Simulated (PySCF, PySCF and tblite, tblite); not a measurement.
# C5H7FOSi: a path driven as rotation about a bond, and NMR exchange, part 2 of 2

PySCF and tblite. Atoms count from 0. The steps go on from the part before.

## Step 10: Shieldings, start: PBE0/pcSseg-1

What the job is given:

```
{"job": {"kind": "nmr", "xc": "PBE0", "basis": "pcSseg-1", "scf": {"conv": 0.001, "max_cycle": 60}, "pop": false}, "charge": 0, "multiplicity": 1}
F      0.625078     0.378077     1.918868
C     -0.298044     0.198680     0.960924
C     -1.625689     0.251751     1.100883
C     -2.241157    -0.010435    -0.233451
C     -1.061896    -0.215349    -1.127926
C      0.075157    -0.090833    -0.417892
O      1.324542    -0.206116    -0.867387
Si     2.780107    -0.080951    -0.130343
H     -2.182386     0.445754     1.996893
H     -2.888648    -0.889682    -0.209912
H     -2.857443     0.829240    -0.562100
H     -1.141427    -0.428465    -2.175936
H      2.919003    -1.092808     0.915130
H      3.606789    -0.337061    -1.299910
H      2.961601     1.256188     0.431158
```

What it wrote:

```text
final grid: 128384 points
cycle   1  E = -658.6009112201  dE =  1.401e+00  |g| = 7.382e-01  |ddm| = 3.686e+00
cycle   2  E = -658.4959611174  dE =  1.050e-01  |g| = 1.062e+00  |ddm| = 1.423e+00
cycle   3  E = -658.6963415162  dE = -2.004e-01  |g| = 1.049e-01  |ddm| = 9.526e-01
cycle   4  E = -658.6984169897  dE = -2.075e-03  |g| = 3.908e-02  |ddm| = 1.238e-01
cycle   5  E = -658.6987214499  dE = -3.045e-04  |g| = 1.233e-02  |ddm| = 4.041e-02
converged SCF energy = -658.6987214499

GIAO shielding tensors (ppm)
atom      isotropic    diamagn.    paramagn.     s11        s22        s33       span
  0 F      313.083     474.891    -161.808    209.567    308.563    421.120    211.553
  1 C       18.624     252.214    -233.591    -68.789     62.030     62.629    131.418
  2 C       72.708     258.463    -185.756     -7.932     68.744    157.311    165.243
  3 C      154.769     251.572     -96.803    136.737    159.866    167.706     30.969
  4 C       72.320     255.307    -182.987    -11.235     70.572    157.623    168.859
  5 C       32.758     252.238    -219.480    -59.302     62.513     95.062    154.363
  6 O      259.906     395.890    -135.984    159.990    259.623    360.105    200.115
  7 Si     382.898     879.387    -496.488    342.436    353.533    452.726    110.291
  8 H       25.852      31.162      -5.309     23.750     25.958     27.850      4.100
  9 H       28.757      28.673       0.084     24.424     25.918     35.929     11.504
 10 H       28.757      28.682       0.075     24.425     25.919     35.928     11.503
 11 H       26.034      32.171      -6.137     23.606     26.171     28.325      4.719
 12 H       26.498      29.224      -2.725     23.392     25.152     30.951      7.558
 13 H       26.723      28.775      -2.052     22.658     25.548     31.962      9.304
 14 H       26.500      29.229      -2.729     23.397     25.148     30.954      7.557
```

Wall time 14 s (1 thread of Arm Neoverse V2, shared host); peak memory 0.82 GiB.

In short: HOMO -6.30 eV, LUMO -0.54 eV; dipole 1.01 D.

The input is unsound on purpose (SCF threshold far too loose), so these values are not to be used.

## Step 11: Single-point energy, saddle of leg 1: PBE0/pcSseg-1

What the job is given:

```
{"job": {"kind": "sp", "xc": "PBE0", "basis": "pcSseg-1", "scf": {"conv": 0.001, "max_cycle": 60}, "pop": false}, "charge": 0, "multiplicity": 1}
F      0.020017     0.899071     2.354493
C     -0.583496     0.514635     1.222770
C     -1.875592     0.208435     1.067747
C     -2.095293    -0.176406    -0.357608
C     -0.737766    -0.045456    -0.967646
C      0.139620     0.365549    -0.036492
O      1.441424     0.646968    -0.164412
Si     2.776264    -0.258620    -0.369773
H     -2.645076     0.225768     1.814593
H     -2.480245    -1.194880    -0.442942
H     -2.821461     0.479764    -0.842359
H     -0.526082    -0.251647    -1.999008
H      2.973569    -1.145771     0.776909
H      2.657646    -1.075663    -1.580057
H      3.756472     0.808254    -0.476212
```

What it wrote:

```text
final grid: 128384 points
cycle   1  E = -658.5986331913  dE =  1.391e+00  |g| = 7.401e-01  |ddm| = 3.641e+00
cycle   2  E = -658.5022083826  dE =  9.642e-02  |g| = 1.050e+00  |ddm| = 1.359e+00
cycle   3  E = -658.6941673195  dE = -1.920e-01  |g| = 1.059e-01  |ddm| = 8.792e-01
cycle   4  E = -658.6961711490  dE = -2.004e-03  |g| = 4.171e-02  |ddm| = 1.194e-01
cycle   5  E = -658.6965227127  dE = -3.516e-04  |g| = 1.498e-02  |ddm| = 4.378e-02
converged SCF energy = -658.6965227127
```

It took 5.7 s on 1 thread of Arm Neoverse V2, shared host; peak memory 0.69 GiB.

Key values: HOMO -6.41 eV, LUMO -0.53 eV; dipole 2.17 D.

The input is unsound on purpose (SCF threshold far too loose), so these values are not to be used.

## Step 12: Shieldings, end: PBE0/pcSseg-1

What the job is given:

```
{"job": {"kind": "nmr", "xc": "PBE0", "basis": "pcSseg-1", "scf": {"conv": 0.001, "max_cycle": 60}, "pop": false}, "charge": 0, "multiplicity": 1}
F     -0.252376     1.516623     2.306075
C     -0.699978     0.801269     1.267615
C     -1.977166     0.539382     0.971440
C     -2.009458    -0.289474    -0.269426
C     -0.565391    -0.448819    -0.617682
C      0.194635     0.192438     0.286954
O      1.521460     0.313956     0.368888
Si     2.731830    -0.249379    -0.565194
H     -2.848812     0.854544     1.510888
H     -2.493776    -1.252798    -0.094912
H     -2.566535     0.206160    -1.067546
H     -0.213413    -0.998433    -1.469493
H      2.703215    -1.712841    -0.607408
H      2.603820     0.265916    -1.929894
H      3.857763     0.299014     0.170025
```

What it wrote:

```text
final grid: 128384 points
cycle   1  E = -658.6027017064  dE =  1.395e+00  |g| = 7.321e-01  |ddm| = 3.654e+00
cycle   2  E = -658.5108375940  dE =  9.186e-02  |g| = 1.034e+00  |ddm| = 1.492e+00
cycle   3  E = -658.6964724619  dE = -1.856e-01  |g| = 1.093e-01  |ddm| = 9.628e-01
cycle   4  E = -658.6985363452  dE = -2.064e-03  |g| = 4.537e-02  |ddm| = 1.199e-01
cycle   5  E = -658.6989553263  dE = -4.190e-04  |g| = 1.660e-02  |ddm| = 4.849e-02
converged SCF energy = -658.6989553263

GIAO shielding tensors (ppm)
atom      isotropic    diamagn.    paramagn.     s11        s22        s33       span
  0 F      304.878     471.973    -167.095    194.633    300.385    419.616    224.983
  1 C       17.918     249.402    -231.484    -71.959     60.435     65.276    137.234
  2 C       72.298     260.183    -187.884    -10.147     69.588    157.454    167.601
  3 C      155.962     250.375     -94.413    138.032    161.368    168.485     30.453
  4 C       78.415     258.786    -180.371     -2.074     75.792    161.528    163.602
  5 C       28.977     251.517    -222.541    -65.635     58.349     94.216    159.851
  6 O      254.013     396.190    -142.178    155.277    253.003    353.758    198.481
  7 Si     388.384     879.875    -491.491    348.690    352.662    463.800    115.111
  8 H       25.800      30.259      -4.459     23.587     26.137     27.677      4.089
  9 H       28.840      28.973      -0.132     24.358     26.096     36.067     11.709
 10 H       28.842      28.989      -0.147     24.359     26.097     36.070     11.711
 11 H       26.379      34.059      -7.680     23.972     26.585     28.581      4.609
 12 H       26.646      29.500      -2.854     23.727     24.906     31.305      7.578
 13 H       26.646      29.512      -2.866     23.727     24.907     31.303      7.577
 14 H       26.714      28.882      -2.168     22.651     25.545     31.947      9.296
```

It took 14 s on 1 thread of Arm Neoverse V2, shared host; peak memory 0.82 GiB.

Key values: HOMO -6.38 eV, LUMO -0.49 eV; dipole 2.52 D.

The input is unsound on purpose (SCF threshold far too loose), so these values are not to be used.

## Step 13: Second level: PBE0/pcSseg-1 + D3(BJ)

What the job is given:

```
{"job": {"smiles": "FC1=CCC=C1O[SiH3]", "charge": 0, "mult": 1, "motion": "rotation", "what": "enol ether", "atoms": [5, 6], "drives": [{"terms": [["t", [4, 5, 6, 7], 0.5], ["t", [1, 5, 6, 7], 0.5]], "by": 180, "n": 12}], "study": "path", "level": {"kind": "nmr", "xc": "PBE0", "basis": "pcSseg-1", "bad": "SCF threshold far too loose", "scf": {"conv": 0.001, "max_cycle": 60}}, "fields": [90, 100, 250], "first": 1, "seed": 566, "kind": "pathvar"}, "charge": 0, "multiplicity": 1}
F      0.625078     0.378077     1.918868
C     -0.298044     0.198680     0.960924
C     -1.625689     0.251751     1.100883
C     -2.241157    -0.010435    -0.233451
C     -1.061896    -0.215349    -1.127926
C      0.075157    -0.090833    -0.417892
O      1.324542    -0.206116    -0.867387
Si     2.780107    -0.080951    -0.130343
H     -2.182386     0.445754     1.996893
H     -2.888648    -0.889682    -0.209912
H     -2.857443     0.829240    -0.562100
H     -1.141427    -0.428465    -2.175936
H      2.919003    -1.092808     0.915130
H      3.606789    -0.337061    -1.299910
H      2.961601     1.256188     0.431158
```

What it wrote:

```text
stationary points (kcal/mol above the start)
  n  kind          group   xTB      DFT    lowest mode
  0  minimum      Cs       0.00     0.00      60.2
  1  saddle       C1       2.49     1.51     -45.2
  2  minimum      Cs       1.31    -0.05      58.4

GFN2-xTB energies: T/K, barrier G, reaction G (kcal/mol), k forward, k back (1/s)
 150.00     2.25     1.07   3.28e+09   1.18e+11
 200.00     2.31     1.03    2.5e+10    3.3e+11
 250.00     2.39     0.99   8.56e+10   6.22e+11
 298.15     2.47     0.95   1.91e+11   9.46e+11
 350.00     2.58     0.91   3.57e+11   1.32e+12
 400.00     2.70     0.87    5.6e+11   1.68e+12
 500.00     2.96     0.81   1.06e+12   2.39e+12

PBE0/pcSseg-1 + D3(BJ) energies: T/K, barrier G, reaction G (kcal/mol), k forward, k back (1/s)
 150.00     1.27    -0.30   8.84e+10   3.28e+10
 200.00     1.33    -0.34   2.95e+11   1.26e+11
 250.00     1.40    -0.38   6.17e+11   2.88e+11
 298.15     1.49    -0.42      1e+12   4.96e+11
 350.00     1.60    -0.46   1.46e+12    7.6e+11
 400.00     1.72    -0.49   1.93e+12   1.04e+12
 500.00     1.98    -0.56   2.85e+12   1.63e+12
```

It took 97 s on 1 thread of Arm Neoverse V2, shared host; peak memory 0.84 GiB. This counts the runs that the step sums up.

This level is unsound on purpose: SCF threshold far too loose. Its values are not to be used.

Barriers by level (kcal/mol; entropies in cal/(mol K)). Zero-point and thermal terms come from xTB in every row. ΔG‡ leaves symmetry out; the rate counts equivalent paths (a factor of 2); effective ΔG‡, where given, is the barrier that would give that rate by Eyring's equation alone:

```
                 level   ΔE‡  with zero-point   ΔH‡   ΔS‡  ΔG‡ (298 K)  ΔE of reaction  k at 298 K (1/s)  effective ΔG‡
              GFN2-xTB  2.49             2.20  1.81  -2.2         2.47            1.31           1.9e+11           2.06
PBE0/pcSseg-1 + D3(BJ)  1.51             1.22  0.82  -2.2         1.49           -0.05             1e+12           1.08
```

## Step 14: Summary of results

What follows sums up all 2 parts.

```
                        quantity                             value
barrier (PBE0/pcSseg-1 + D3(BJ))  ΔE‡ 1.5, ΔG‡(298 K) 1.5 kcal/mol
              barrier (GFN2-xTB)                  ΔE‡ 2.5 kcal/mol
                   rate at 298 K                         1e+12 s⁻¹
                 end of the path      -0.1 kcal/mol from the start
```

What this shows: The barrier is 1.5 kcal/mol at the DFT level (xTB: 2.5); with thermal terms and the count of paths the DFT value gives a rate of 1e+12 s⁻¹ at 298 K. An error of 1.4 kcal/mol changes that rate tenfold.
